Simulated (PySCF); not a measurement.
**K⁻ at other levels of theory**

Aim: see what other levels and later steps give for K⁻.

Computed with PySCF 2.14.0. Level: method and basis as typed in the scripts.

1 further run of the same task is left out (it didn't finish).

## (1) The atom

K⁻: 1 atom, charge -1, spin multiplicity 1.

## (2) Base script

input.py

```python
from pyscf import gto, scf

mol = gto.M(
    atom='K 0 0 0',
    basis='crenbl',
    ecp={'K': 'crenbl'},
    charge=-1,
    spin=0,
    verbose=4,
)
mf = scf.RHF(mol)
mf.kernel()
mf.mulliken_pop()
mf.dip_moment()
print('orbital energies (hartree):', mf.mo_energy[..., max(0, mol.nelec[1]-3):mol.nelec[0]+3].round(4))
```

Launch:

```console
OMP_NUM_THREADS=1 python input.py
```

What it wrote:

```text
PySCF version 2.14.0

[INPUT] verbose = 4
[INPUT] num. atoms = 1
[INPUT] num. electrons = 10
[INPUT] charge = -1
[INPUT] spin (= nelec alpha-beta = 2S) = 0
[INPUT] symmetry False subgroup None
[INPUT] Mole.unit = angstrom
[INPUT] Symbol           X                Y                Z      unit          X                Y                Z       unit  Magmom
[INPUT]  1 K      0.000000000000   0.000000000000   0.000000000000 AA    0.000000000000   0.000000000000   0.000000000000 Bohr   0.0

nuclear repulsion = 0
number of shells = 9
number of NR pGTOs = 17
number of NR cGTOs = 17
basis = crenbl
ecp = {'K': 'crenbl'}

******** <class 'pyscf.scf.hf.RHF'> ********
method = RHF
initial guess = minao
damping factor = 0
level_shift factor = 0
DIIS = <class 'pyscf.scf.diis.CDIIS'>
diis_start_cycle = 1
diis_space = 8
diis_damp = 0
SCF conv_tol = 1e-09
SCF conv_tol_grad = None
SCF max_cycles = 50
direct_scf = True
direct_scf_tol = 1e-13
Set gradient conv threshold to 3.16228e-05
Initial guess from minao.
init E= 0.149030034672798
  HOMO = -0.0861955478365493  LUMO = 0.0589404413002945  gap/eV = 3.94935
cycle= 1 E= -27.8602132854886  delta_E=  -28  |g|= 1.15  |ddm|= 3.42
  HOMO = 0.0133192795595594  LUMO = 0.199629892017965  gap/eV = 5.06977
cycle= 2 E= -27.9065219336363  delta_E= -0.0463  |g|= 0.0498  |ddm|=  1.3
  HOMO = 0.0051524740447737  LUMO = 0.197691408104175  gap/eV = 5.23925
cycle= 3 E= -27.9084055343622  delta_E= -0.00188  |g|= 0.013  |ddm|= 0.636
  HOMO = 0.00184231880670027  LUMO = 0.195028207208048  gap/eV = 5.25686
cycle= 4 E= -27.9085981574688  delta_E= -0.000193  |g|= 0.0034  |ddm|= 0.224
  HOMO = 0.000140144122153352  LUMO = 0.193576538391653  gap/eV = 5.26367
cycle= 5 E= -27.9086392455681  delta_E= -4.11e-05  |g|= 0.000671  |ddm|= 0.154
  HOMO = -8.63025474209245e-05  LUMO = 0.193271354986956  gap/eV = 5.26153
cycle= 6 E= -27.9086403269973  delta_E= -1.08e-06  |g|= 1.51e-05  |ddm|= 0.0285
  HOMO = -0.000100069907655875  LUMO = 0.19327745617557  gap/eV = 5.26207
cycle= 7 E= -27.9086403272255  delta_E= -2.28e-10  |g|= 2.37e-07  |ddm|= 0.000374
  HOMO = -9.92837671327518e-05  LUMO = 0.19327658814136  gap/eV = 5.26203
Extra cycle  E= -27.9086403272255  delta_E= -2.84e-14  |g|= 4.17e-08  |ddm|= 1.94e-06
converged SCF energy = -27.9086403272255
 ** Mulliken pop  **
pop of  0 K 3s           -0.29547
pop of  0 K 4s            1.16883
pop of  0 K 5s            1.11477
pop of  0 K 6s           -0.06280
pop of  0 K 7s            2.07467
pop of  0 K 3px          -0.01048
pop of  0 K 3py          -0.01048
pop of  0 K 3pz          -0.01048
pop of  0 K 4px           0.59067
pop of  0 K 4py           0.59067
pop of  0 K 4pz           0.59067
pop of  0 K 5px           0.84677
pop of  0 K 5py           0.84677
pop of  0 K 5pz           0.84677
pop of  0 K 6px           0.57304
pop of  0 K 6py           0.57304
pop of  0 K 6pz           0.57304
 ** Mulliken atomic charges  **
charge of    0K =     -1.00000

WARN: System has nonzero charge -1; the dipole moment is origin-dependent.
Location of origin: [0. 0. 0.]

Dipole moment(X, Y, Z, Debye):  0.00000,  0.00000, -0.00000
orbital energies (hartree): [-8.107e-01 -8.107e-01 -1.000e-04  1.933e-01  7.619e-01  7.619e-01]
```

Run time: 0.5 s. Hardware: 1 thread of Arm Neoverse V2, shared host; peak memory 0.11 GiB.

In short: E(SCF) = -27.908640 Eh, 7 cycles.

## (3) NEVPT2

Run 1 changes step after the SCF: analyze → nevpt2; active space: none → 8 electrons in 6 orbitals.

input.py: that of step 2 with these lines changed.

```diff
@@ -1,2 +1,2 @@
-from pyscf import gto, scf
+from pyscf import gto, scf, mcscf, mrpt
 
@@ -12,3 +12,6 @@
 mf.kernel()
-mf.mulliken_pop()
+mc = mcscf.CASSCF(mf, 6, 8)
+mc.kernel()
+mc.analyze()
+mrpt.NEVPT(mc).kernel()
 mf.dip_moment()
```

Launch:

```console
OMP_NUM_THREADS=1 python input.py
```

What it wrote:

```text
PySCF version 2.14.0

[INPUT] verbose = 4
[INPUT] num. atoms = 1
[INPUT] num. electrons = 10
[INPUT] charge = -1
[INPUT] spin (= nelec alpha-beta = 2S) = 0
[INPUT] symmetry False subgroup None
[INPUT] Mole.unit = angstrom
[INPUT] Symbol           X                Y                Z      unit          X                Y                Z       unit  Magmom
[INPUT]  1 K      0.000000000000   0.000000000000   0.000000000000 AA    0.000000000000   0.000000000000   0.000000000000 Bohr   0.0

nuclear repulsion = 0
number of shells = 9
number of NR pGTOs = 17
number of NR cGTOs = 17
basis = crenbl
ecp = {'K': 'crenbl'}

******** <class 'pyscf.scf.hf.RHF'> ********
method = RHF
initial guess = minao
damping factor = 0
level_shift factor = 0
DIIS = <class 'pyscf.scf.diis.CDIIS'>
diis_start_cycle = 1
diis_space = 8
diis_damp = 0
SCF conv_tol = 1e-09
SCF conv_tol_grad = None
SCF max_cycles = 50
direct_scf = True
direct_scf_tol = 1e-13
Set gradient conv threshold to 3.16228e-05
Initial guess from minao.
init E= 0.149030034672798
  HOMO = -0.0861955478365493  LUMO = 0.0589404413002945  gap/eV = 3.94935
cycle= 1 E= -27.8602132854886  delta_E=  -28  |g|= 1.15  |ddm|= 3.42
  HOMO = 0.0133192795595594  LUMO = 0.199629892017965  gap/eV = 5.06977
cycle= 2 E= -27.9065219336363  delta_E= -0.0463  |g|= 0.0498  |ddm|=  1.3
  HOMO = 0.0051524740447737  LUMO = 0.197691408104175  gap/eV = 5.23925
cycle= 3 E= -27.9084055343622  delta_E= -0.00188  |g|= 0.013  |ddm|= 0.636
  HOMO = 0.00184231880670027  LUMO = 0.195028207208048  gap/eV = 5.25686
cycle= 4 E= -27.9085981574688  delta_E= -0.000193  |g|= 0.0034  |ddm|= 0.224
  HOMO = 0.000140144122153352  LUMO = 0.193576538391653  gap/eV = 5.26367
cycle= 5 E= -27.9086392455681  delta_E= -4.11e-05  |g|= 0.000671  |ddm|= 0.154
  HOMO = -8.63025474209245e-05  LUMO = 0.193271354986956  gap/eV = 5.26153
cycle= 6 E= -27.9086403269973  delta_E= -1.08e-06  |g|= 1.51e-05  |ddm|= 0.0285
  HOMO = -0.000100069907655875  LUMO = 0.19327745617557  gap/eV = 5.26207
cycle= 7 E= -27.9086403272255  delta_E= -2.28e-10  |g|= 2.37e-07  |ddm|= 0.000374
  HOMO = -9.92837671327518e-05  LUMO = 0.19327658814136  gap/eV = 5.26203
Extra cycle  E= -27.9086403272255  delta_E= -2.84e-14  |g|= 4.17e-08  |ddm|= 1.94e-06
converged SCF energy = -27.9086403272255

******** <class 'pyscf.mcscf.mc1step.CASSCF'> ********
CAS (4e+4e, 6o), ncore = 1, nvir = 10
max_cycle_macro = 50
max_cycle_micro = 4
conv_tol = 1e-07
conv_tol_grad = None
orbital rotation max_stepsize = 0.02
orbital rotation threshold for CI restart = 0.01
augmented hessian ah_max_cycle = 30
augmented hessian ah_conv_tol = 1e-12
augmented hessian ah_linear dependence = 1e-14
augmented hessian ah_level shift = 1e-08
augmented hessian ah_start_tol = 2.5
augmented hessian ah_start_cycle = 3
augmented hessian ah_grad_trust_region = 3
kf_trust_region = 3
kf_interval = 4
ci_response_space = 4
ci_grad_trust_region = 3
with_dep4 0
natorb = False
canonicalization = True
sorting_mo_energy = False
ao2mo_level = 2
internal_rotation = False
******** <class 'pyscf.fci.direct_spin1.FCISolver'> ********
max. cycles = 50
conv_tol = 1e-08
davidson only = False
linear dependence = 1e-12
level shift = 0.001
max iter space = 12
nroots = 1
pspace_size = 400
spin = None
CASCI E = -27.9126769472642  S^2 = 0.0000000
Set conv_tol_grad to 0.000316228
macro iter   1 ( 21 JK    4 micro), CASSCF E = -27.9142861578855  dE = -1.60921062e-03  S^2 = 0.0000000
               |grad[o]|=0.00487  |grad[c]|=0.00475  |ddm|=0.00141  |maxRot[o]|= 0.31
macro iter   2 ( 10 JK    3 micro), CASSCF E = -27.9143575298161  dE = -7.13719306e-05  S^2 = 0.0000000
               |grad[o]|=0.0017  |grad[c]|=0.00022  |ddm|=0.000628  |maxRot[o]|=0.0747
macro iter   3 (  3 JK    1 micro), CASSCF E = -27.9143575339276  dE = -4.11145962e-09  S^2 = 0.0000000
               |grad[o]|=0.000105  |grad[c]|=4.93e-05  |ddm|=3.21e-05  |maxRot[o]|=0.000187
1-step CASSCF converged in   3 macro ( 34 JK   8 micro) steps
CASSCF canonicalization
Density matrix diagonal elements [1.99951608e+00 1.99996162e+00 1.99862031e+00 1.97218975e+00
 2.78224936e-02 1.88974723e-03]
CASSCF energy = -27.9143575339276
CASCI E = -27.9143575339276  E(CI) = -16.2152647908091  S^2 = 0.0000000
Natural occ [1.99996504e+00 1.99996504e+00 1.99817283e+00 1.97219799e+00
 2.78142533e-02 1.88484089e-03]
Natural orbital (expansion on meta-Lowdin AOs) in CAS space

WARN: Weak orthogonality for localized orbitals 2.392332147461089e-09

               #1        #2        #3        #4        #5
0 K 3s          -0.00013  -0.00003  -0.00003   0.00863  -0.02311
0 K 4s          -0.00000  -0.00000  -0.00000  -0.95974  -0.27419
0 K 5s          -0.00001  -0.00000  -0.00000  -0.20612   0.74611
0 K 6s           0.00003   0.00001   0.00001  -0.18912   0.54337
0 K 7s           0.00006   0.00001   0.00001   0.02380  -0.26900
0 K 3px          0.16764  -0.07952   0.17521   0.00000   0.00000
0 K 3py          0.14066   0.20927  -0.03958   0.00000   0.00000
0 K 3pz         -0.49957   0.46623   0.68932  -0.00000   0.00000
0 K 4px          0.63440  -0.30090   0.66329   0.00000  -0.00000
0 K 4py          0.53230   0.79193  -0.14985   0.00000  -0.00000
0 K 4pz          0.07544  -0.07041  -0.10316   0.00000   0.00000
0 K 5px          0.00486  -0.00230   0.00405   0.00000   0.00000
0 K 5py          0.00408   0.00606  -0.00092   0.00000   0.00000
0 K 5pz         -0.08420   0.07858   0.11681  -0.00000   0.00000
0 K 6px          0.02825  -0.01340   0.03004  -0.00000  -0.00000
0 K 6py         -0.02371  -0.03527   0.00679  -0.00000   0.00000
0 K 6pz          0.05055  -0.04717  -0.07011   0.00000   0.00000
               #6
0 K 3s          -0.00000
0 K 4s           0.00000
0 K 5s           0.00000
0 K 6s          -0.00000
0 K 7s           0.00000
0 K 3px         -0.21477
0 K 3py          0.04852
0 K 3pz          0.03100
0 K 4px          0.03075
0 K 4py         -0.00695
0 K 4pz          0.47868
0 K 5px         -0.23930
0 K 5py          0.05406
0 K 5pz          0.42415
0 K 6px          0.60599
0 K 6py          0.13691
0 K 6pz          0.30719
<mo_coeff-mcscf|mo_coeff-hf>  1      1        0.99994640
<mo_coeff-mcscf|mo_coeff-hf>  2      2        0.99999980
<mo_coeff-mcscf|mo_coeff-hf>  3      3        0.99999999
<mo_coeff-mcscf|mo_coeff-hf>  4      4        0.99999940
<mo_coeff-mcscf|mo_coeff-hf>  5      5        0.99994563
<mo_coeff-mcscf|mo_coeff-hf>  6      6        0.99955835
<mo_coeff-mcscf|mo_coeff-hf>  7      7        0.86209970
<mo_coeff-mcscf|mo_coeff-hf>  8      9        0.99934297
<mo_coeff-mcscf|mo_coeff-hf>  9      8        0.99934293
<mo_coeff-mcscf|mo_coeff-hf>  10     10       0.99955756
<mo_coeff-mcscf|mo_coeff-hf>  11     7       -0.50673813
<mo_coeff-mcscf|mo_coeff-hf>  11     11       0.64077376
<mo_coeff-mcscf|mo_coeff-hf>  11     13       0.46815463
<mo_coeff-mcscf|mo_coeff-hf>  12     13       0.82843665
<mo_coeff-mcscf|mo_coeff-hf>  13     11       0.53753690
<mo_coeff-mcscf|mo_coeff-hf>  13     12       0.83201815
<mo_coeff-mcscf|mo_coeff-hf>  14     14       1.00000000
<mo_coeff-mcscf|mo_coeff-hf>  15     15       0.93083849
<mo_coeff-mcscf|mo_coeff-hf>  16     16      -0.58840486
<mo_coeff-mcscf|mo_coeff-hf>  16     17       0.77131035
<mo_coeff-mcscf|mo_coeff-hf>  17     16       0.72141727
<mo_coeff-mcscf|mo_coeff-hf>  17     17       0.63630018
** Largest CI components **
  [alpha occ-orbitals] [beta occ-orbitals]            CI coefficient
  [0 1 2 3]            [0 1 2 3]                       0.992547245050
  [0 1 2 4]            [0 1 2 4]                      -0.117771978520

WARN: Weak orthogonality for localized orbitals 2.392332147461089e-09

 ** Mulliken pop on meta-lowdin orthogonal AOs  **
 ** Mulliken pop  **
pop of  0 K 3s            1.52484
pop of  0 K 4s            1.82065
pop of  0 K 5s            0.10476
pop of  0 K 6s            0.18430
pop of  0 K 7s            0.36546
pop of  0 K 3px           0.13028
pop of  0 K 3py           0.13030
pop of  0 K 3pz           1.88333
pop of  0 K 4px           1.86508
pop of  0 K 4py           1.86582
pop of  0 K 4pz           0.04299
pop of  0 K 5px           0.00020
pop of  0 K 5py           0.00011
pop of  0 K 5pz           0.05413
pop of  0 K 6px           0.00445
pop of  0 K 6py           0.00374
pop of  0 K 6pz           0.01956
 ** Mulliken atomic charges  **
charge of    0K =     -1.00000
Mulliken spin population analysis on meta-Lowdin AOs:

WARN: Weak orthogonality for localized orbitals 2.392332147461089e-09

 ** Mulliken pop on meta-lowdin orthogonal AOs  **
 ** Mulliken pop  **
pop of  0 K 3s            0.00000
pop of  0 K 4s           -0.00000
pop of  0 K 5s           -0.00000
pop of  0 K 6s            0.00000
pop of  0 K 7s            0.00000
pop of  0 K 3px           0.00000
pop of  0 K 3py           0.00000
pop of  0 K 3pz           0.00000
pop of  0 K 4px           0.00000
pop of  0 K 4py           0.00000
pop of  0 K 4pz           0.00000
pop of  0 K 5px           0.00000
pop of  0 K 5py          -0.00000
pop of  0 K 5pz           0.00000
pop of  0 K 6px           0.00000
pop of  0 K 6py           0.00000
pop of  0 K 6pz           0.00000
 ** Mulliken atomic charges  **
charge of    0K =      9.00000
spop of 0 K 3s          0.00000
spop of 0 K 4s         -0.00000
spop of 0 K 5s         -0.00000
spop of 0 K 6s          0.00000
spop of 0 K 7s          0.00000
spop of 0 K 3px         0.00000
spop of 0 K 3py         0.00000
spop of 0 K 3pz         0.00000
spop of 0 K 4px         0.00000
spop of 0 K 4py         0.00000
spop of 0 K 4pz         0.00000
spop of 0 K 5px         0.00000
spop of 0 K 5py        -0.00000
spop of 0 K 5pz         0.00000
spop of 0 K 6px         0.00000
spop of 0 K 6py         0.00000
spop of 0 K 6pz         0.00000
Mulliken atomic spins:
spin of  0K =      0.00000

******** <class 'pyscf.mrpt.nevpt2.NEVPT'> ********
NEVPT2 (4e+4e, 6o), ncore = 1, nvir = 10
root = 0
Natural occ [1.99996504e+00 1.99996504e+00 1.99817283e+00 1.97219799e+00
 2.78142533e-02 1.88484089e-03]
Natural orbital (expansion on meta-Lowdin AOs) in CAS space

WARN: Weak orthogonality for localized orbitals 2.392332147461089e-09

               #1        #2        #3        #4        #5
0 K 3s          -0.00013  -0.00003  -0.00003   0.00863  -0.02311
0 K 4s          -0.00000  -0.00000  -0.00000  -0.95974  -0.27419
0 K 5s          -0.00001  -0.00000  -0.00000  -0.20612   0.74611
0 K 6s           0.00003   0.00001   0.00001  -0.18912   0.54337
0 K 7s           0.00006   0.00001   0.00001   0.02380  -0.26900
0 K 3px          0.16764  -0.07952   0.17521   0.00000   0.00000
0 K 3py          0.14066   0.20927  -0.03958   0.00000   0.00000
0 K 3pz         -0.49957   0.46623   0.68932  -0.00000   0.00000
0 K 4px          0.63440  -0.30090   0.66329   0.00000  -0.00000
0 K 4py          0.53230   0.79193  -0.14985   0.00000  -0.00000
0 K 4pz          0.07544  -0.07041  -0.10316   0.00000   0.00000
0 K 5px          0.00486  -0.00230   0.00405   0.00000   0.00000
0 K 5py          0.00408   0.00606  -0.00092   0.00000   0.00000
0 K 5pz         -0.08420   0.07858   0.11681  -0.00000   0.00000
0 K 6px          0.02825  -0.01340   0.03004  -0.00000  -0.00000
0 K 6py         -0.02371  -0.03527   0.00679  -0.00000   0.00000
0 K 6pz          0.05055  -0.04717  -0.07011   0.00000   0.00000
               #6
0 K 3s          -0.00000
0 K 4s           0.00000
0 K 5s           0.00000
0 K 6s          -0.00000
0 K 7s           0.00000
0 K 3px         -0.21477
0 K 3py          0.04852
0 K 3pz          0.03100
0 K 4px          0.03075
0 K 4py         -0.00695
0 K 4pz          0.47868
0 K 5px         -0.23930
0 K 5py          0.05406
0 K 5pz          0.42415
0 K 6px          0.60599
0 K 6py          0.13691
0 K 6pz          0.30719
<CAS-nat-orb|mo-hf>  2      3        0.99866717
<CAS-nat-orb|mo-hf>  3      2        0.86492154
<CAS-nat-orb|mo-hf>  3      4       -0.50115077
<CAS-nat-orb|mo-hf>  4      2        0.49982144
<CAS-nat-orb|mo-hf>  4      4        0.86502624
<CAS-nat-orb|mo-hf>  5      5        0.99994347
<CAS-nat-orb|mo-hf>  6      6        0.99955627
<CAS-nat-orb|mo-hf>  7      7        0.86209817
Sr    (-1)',   E = -0.00956470522393
Si    (+1)',   E = -0.00052718319908
Sijrs (0)  ,   E = -0.00158830067943
Sijr  (+1) ,   E = -0.00024088380004
Srsi  (-1) ,   E = -0.00688751309278
Srs   (-2) ,   E = -0.01070130046635
Sij   (+2) ,   E = -0.00026675631549
Sir   (0)' ,   E = -0.00447547555889
Nevpt2 Energy = -0.034252118335993

WARN: System has nonzero charge -1; the dipole moment is origin-dependent.
Location of origin: [0. 0. 0.]

Dipole moment(X, Y, Z, Debye):  0.00000,  0.00000, -0.00000
orbital energies (hartree): [-8.107e-01 -8.107e-01 -1.000e-04  1.933e-01  7.619e-01  7.619e-01]
```

Wall time 0.99 s (1 thread of Arm Neoverse V2, shared host); peak memory 0.12 GiB.

Result: E(SCF) = -27.908640 Eh (no change), 7 cycles, E(CAS) − E(SCF) = -0.00572 Eh, NEVPT2 = -0.03425 Eh.

Natural occupations of the active orbitals: 2.00, 2.00, 2.00, 1.97, 0.03, 0.00. All lie within 0.1 of a whole number.

[end of part 1 of 3]
